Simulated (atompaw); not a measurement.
**A PAW (atompaw) potential for ruthenium, from input to tests**

Do these settings give a usable potential? It is generated, then checked for scattering, ghosts and hardness.

Program: atompaw 4.2.0.5. Reference atom: PBE, scalar-relativistic, spherical and spin-unpolarised. All values are calculated.

### Step 1. Starting point

Typed settings, in words:

```json
{
  "element": "ruthenium (Ru, Z = 44)",
  "type": "PAW",
  "frozen core": "[Kr]",
  "valence charge": "8",
  "reference configuration": "4d7 5s0.5 5p0 (charge +0.5)",
  "partial waves": "5s (bound): rc 3.00 bohr; 5s channel at 2.5 Ry: rc 2.85 bohr; 5p (bound, empty): rc 3.00 bohr; 5p channel at 7.76 Ry: rc 3.00 bohr; 4d (bound): rc 2.05 bohr; 4d channel at 0.95 Ry: rc 2.05 bohr",
  "local potential": "bessel scheme, radius 2.75 bohr",
  "core correction": "smooth core density matched at 2.65 bohr",
  "augmentation charge": "besselshape compensation charge, radius 2.85 bohr; PAW radius 3.00 bohr; waves and projectors: custom polynom2 7 10 vanderbiltortho"
}
```

An earlier all-electron run gives the scale for the radii.

All-electron outer shells of the reference configuration (PBE, scalar-relativistic, ld1.x):

| shell | level (eV) | outermost node (bohr) | outermost maximum (bohr) |
| --- | --- | --- | --- |
| 4s | -79.90 | 0.48 | 0.92 |
| 4p | -49.97 | 0.49 | 0.98 |
| 4d | -8.72 | 0.48 | 1.21 |
| 5s | -7.26 | 1.23 | 2.66 |
| 5p | -3.38 | 1.40 | 3.55 |

### Step 2. Generating the potential

Ru.input

```
Ru 44
GGA-PBE scalarrelativistic loggrid 1500 logderivrange -3 5 201
5 5 4 0 0 0
5 0 0.5
5 1 0
4 2 7
0 0 0
c
c
c
c
v
c
c
c
v
c
v
2
3.00 2.85 2.75 2.65
y
2.5
n
y
7.76
n
y
0.95
n
custom polynom2 7 10 vanderbiltortho besselshape
bessel
3.00
2.85
3.00
3.00
2.05
2.05
PWSCFOUT
UPFDX 0.0125d0 UPFXMIN -7.d0 UPFZMESH 44.d0
END
```

Launch:

```console
$ atompaw < Ru.input > Ru.log
```

What the program wrote to the file Ru (summary file):

```text
 Completed calculations for Ru (AE)

 Exchange-correlation type: GGA, Perdew-Burke-Ernzerhof

 Radial integration grid is logarithmic 
 r0 =   1.9588811E-04 h =   8.6190767E-03   n =      1500 rmax =   8.0000000E+01

 Scalar relativistic calculation

 AEatom converged in  37 iterations
   nz     =  44.00
   delta  =       4.901437697609E-17

 All Electron Orbital energies:         
  n  l      occupancy      energy
  1  0      2.0000000E+00 -1.6126433E+03
  2  0      2.0000000E+00 -2.3208178E+02
  3  0      2.0000000E+00 -4.1080694E+01
  4  0      2.0000000E+00 -5.8727795E+00
  5  0      5.0000000E-01 -5.3338593E-01
  2  1      6.0000000E+00 -2.0787809E+02
  3  1      6.0000000E+00 -3.3126540E+01
  4  1      6.0000000E+00 -3.6724765E+00
  5  1      0.0000000E+00 -2.4812762E-01
  3  2      1.0000000E+01 -2.0329572E+01
  4  2      7.0000000E+00 -6.4090470E-01

 Total energy
   Total                    :    -9061.29482576591727

 ---
 Completed calculations for Ru (SC)

 Exchange-correlation type: GGA, Perdew-Burke-Ernzerhof

 Radial integration grid is logarithmic 
 r0 =   1.9588811E-04 h =   8.6190767E-03   n =      1500 rmax =   8.0000000E+01

 Scalar relativistic calculation

 SCatom converged in   1 iterations
   nz     =  44.00
   delta  =       3.684993683689E-18

 Valence Electron Orbital energies:         
  n  l      occupancy      energy
   5  0      5.0000000E-01 -5.3338593E-01
   5  1      0.0000000E+00 -2.4812761E-01
   4  2      7.0000000E+00 -6.4090470E-01

 Total energy
   Total                    :    -9061.29482576632472
   Valence                  :     -288.92834871770890

 PAW parameters: 
       lmax =            2
         rc =    3.0244073570645660     
        irc =         1120
   rc_shape =    2.8719672825115250     
    rc_vloc =    2.7508195126961756     
    rc_core =    2.6575909832727644     
   Vloc: truncated form - Vps(r)=A.sin(qr)/r for r<rc
   Projector type: improved polynomial pseudization + Vanderbilt ortho.
   Bessel compensation charge shape zeroed at   2.8720E+00

 Number of basis functions     6
 No.   n  nodes  l      Energy         Cp coeff         Occ
  1    5    4    0   -0.5333859E+00  0.6587240E+01  0.5000000E+00
  2  999    5    0    0.2500000E+01  0.1083040E+01  0.0000000E+00
  3    5    3    1   -0.2481276E+00 -0.1046625E+03  0.0000000E+00
  4  999    4    1    0.7760000E+01 -0.4880697E-01  0.0000000E+00
  5    4    1    2   -0.6409047E+00 -0.5626399E+01  0.7000000E+01
  6  999    2    2    0.9500000E+00 -0.1180221E+02  0.0000000E+00

 Eigenvalues of overlap operator (in the basis of projectors):
    1        2.58075365E-02
    2        9.96924649E-01
    3        2.15559311E+00
    4        1.50935846E+01
    5        2.06758109E+01
    6        5.47136946E+03

 Orbital leakage outside PAW augmentation regions
   orb  is_core?  %out_of_sphere
   1 0    T           0.00
   2 0    T           0.00
   3 0    T           0.00
   4 0    T           0.01
   5 0    F          50.61
   2 1    T           0.00
   3 1    T           0.00
   4 1    T           0.10
   5 1    F          78.82
   3 2    T           0.00
   4 2    F           6.65

 Summary of PAW energies
   Total valence energy     :   -288.92835199625938
   Smooth energy            :     20.79769287417585
   One center               :   -309.72604487043526
   Smooth kinetic           :     16.97920947256768
   Vloc energy              :      4.52568237730496
   Smooth exch-corr         :     -4.28700745841991
   One-center xc            :   -262.31459657704727
```

It took 11 s on 1 thread of Intel Xeon Platinum 8259CL at 2.50GHz, shared host.

Partial waves on a coarse radial grid (AE all-electron, PS pseudo):

```
r (bohr)    5s AE   5s PS    5p AE   5p PS
   0.115  -0.1074  0.0277  -0.0500  0.0009
   0.231   0.1290  0.0558   0.0984  0.0037
   0.346   0.1593  0.0840   0.1062  0.0084
   0.462   0.0071  0.1128   0.0139  0.0151
   0.577  -0.1581  0.1420  -0.0899  0.0236
   0.692  -0.2597  0.1719  -0.1639  0.0341
   0.808  -0.2855  0.2028  -0.1985  0.0467
   0.923  -0.2494  0.2342  -0.1973  0.0613
   1.038  -0.1730  0.2663  -0.1697  0.0779
   1.154  -0.0740  0.2995  -0.1243  0.0969
   1.269   0.0314  0.3330  -0.0695  0.1178
   1.385   0.1357  0.3671  -0.0099  0.1410
   1.500   0.2315  0.4010   0.0498  0.1659
   1.615   0.3170  0.4345   0.1077  0.1927
   1.731   0.3915  0.4675   0.1628  0.2213
   1.846   0.4535  0.4989   0.2133  0.2509
   1.962   0.5046  0.5284   0.2599  0.2816
   2.077   0.5449  0.5549   0.3014  0.3122
   2.192   0.5757  0.5779   0.3385  0.3424
   2.308   0.5983  0.5969   0.3715  0.3717
   2.423   0.6133  0.6109   0.4000  0.3988
   2.538   0.6218  0.6199   0.4246  0.4234
   2.654   0.6248  0.6238   0.4458  0.4450
   2.769   0.6229  0.6226   0.4633  0.4630
   2.885   0.6170  0.6170   0.4778  0.4778
   3.000   0.6078  0.6078   0.4894  0.4894
```

### Step 3. Does it scatter like the atom?

Taken from the files of the generation run. The phase is arctan(r·u′/u) with u = r·R, unwrapped, with energies in Ry. A pole is an energy at which the radial function vanishes at the test radius. The pseudo phase is shifted by a multiple of π to meet the all-electron one at the reference energy. Levels narrower than the energy grid can be missing from the poles. The last column is the largest difference on the grid between −1 and +1 Ry.

| channel | radius (bohr) | reference (Ry) | poles AE | poles PS | window around the reference with phases within 0.05 rad (Ry) | largest difference near zero (rad) |
| --- | --- | --- | --- | --- | --- | --- |
| s | 3.02 | -0.53 | 0.83 | 0.83, 4.93 | below 3.4 | 0.001 |
| p | 3.02 | -0.25 | 1.80 | 1.86 | below 4.5 | 0.007 |
| d | 3.02 | -0.64 | -0.47, 3.66 | -0.47, 3.79 | the whole range | 0.001 |

Phases (rad) along the scan:

```
E (Ry)    p AE    p PS    s AE    s PS
 -3.00   1.366   1.362   1.339   1.339
 -2.52   1.339   1.338   1.306   1.305
 -2.04   1.303   1.304   1.252   1.251
 -1.56   1.250   1.251   1.151   1.150
 -1.08   1.154   1.155   0.886   0.886
 -0.60   0.933   0.934  -0.225  -0.225
 -0.12   0.157   0.158  -1.223  -1.223
  0.36  -1.006  -1.000  -1.466  -1.467
  0.84  -1.359  -1.352  -1.572  -1.573
  1.32  -1.494  -1.487  -1.642  -1.643
  1.80  -1.571  -1.563  -1.706  -1.706
  2.28  -1.628  -1.619  -1.783  -1.783
  2.76  -1.683  -1.673  -1.908  -1.909
  3.24  -1.748  -1.737  -2.213  -2.229
  3.72  -1.849  -1.839  -3.281  -3.463
  4.20  -2.073  -2.074  -4.192  -4.333
  4.68  -2.894  -3.012  -4.445  -4.594
```

### Step 4. Cutoff and ghost test in a Bessel basis

This step uses the generator's waves and projectors in a separate script. Basis: spherical Bessel functions vanishing at 20 bohr, q² up to the cutoff; potential fixed at the reference.

All-electron valence levels (Ry): 5s -0.5334, 5p -0.2481, 4d -0.6409. The lowest levels of each channel (Ry) by cutoff; the last column sums, over occupied levels, occupation times the distance from the level at 400 Ry. A positive value at high cutoff is not a bound level.

```
cutoff (Ry)     s #1     p #1     d #1    f #1  Σ f·Δε (mRy)
          8  -0.5329  -0.2479  -0.2853  0.0321        2489.2
         10  -0.5332  -0.2479  -0.4397  0.0321        1408.4
         15  -0.5333  -0.2481  -0.6069  0.0321         238.4
         18  -0.5333  -0.2481  -0.6361  0.0321          33.8
         21  -0.5334  -0.2481  -0.6401  0.0321           6.0
         25  -0.5334  -0.2481  -0.6408  0.0321           1.1
         30  -0.5334  -0.2481  -0.6408  0.0321           0.8
         35  -0.5334  -0.2481  -0.6408  0.0321           0.6
         40  -0.5334  -0.2481  -0.6408  0.0321           0.6
        400  -0.5334  -0.2481  -0.6409  0.0321           0.0
```

The sum stays within 10 mRy from 21 Ry and within 1 mRy from 30 Ry. The sum leaves out empty levels, which can need more. Ghost test: no level below the all-electron spectrum of its channel (s, p, d, f tested).

### Step 5. Summary of results

| quantity | value |
| --- | --- |
| cutoffs for 10 and 1 mRy, occupied levels | 21 Ry and 30 Ry |
| bound ghosts | none found |
| largest phase difference near zero energy, channels read | 0.007 rad |
| lowest eigenvalue of the overlap (Bessel basis) | 0.557 (p) |
| share of valence orbitals outside the PAW sphere | 5s 51 %, 5p 79 %, 4d 7 % |
| UPF file | written |

In words: It counts as soft on the atom at that tolerance, with 21 Ry needed at the looser tolerance. The slowest occupied level is 4d: taken alone it needs 21 Ry to come within 1 mRy, against 6 Ry or less for 5s. The Bessel-basis test finds no level below the valence levels. Near zero energy the phases of the channels with partial waves agree within 0.007 rad. All of this concerns the isolated atom, not yet a solid.
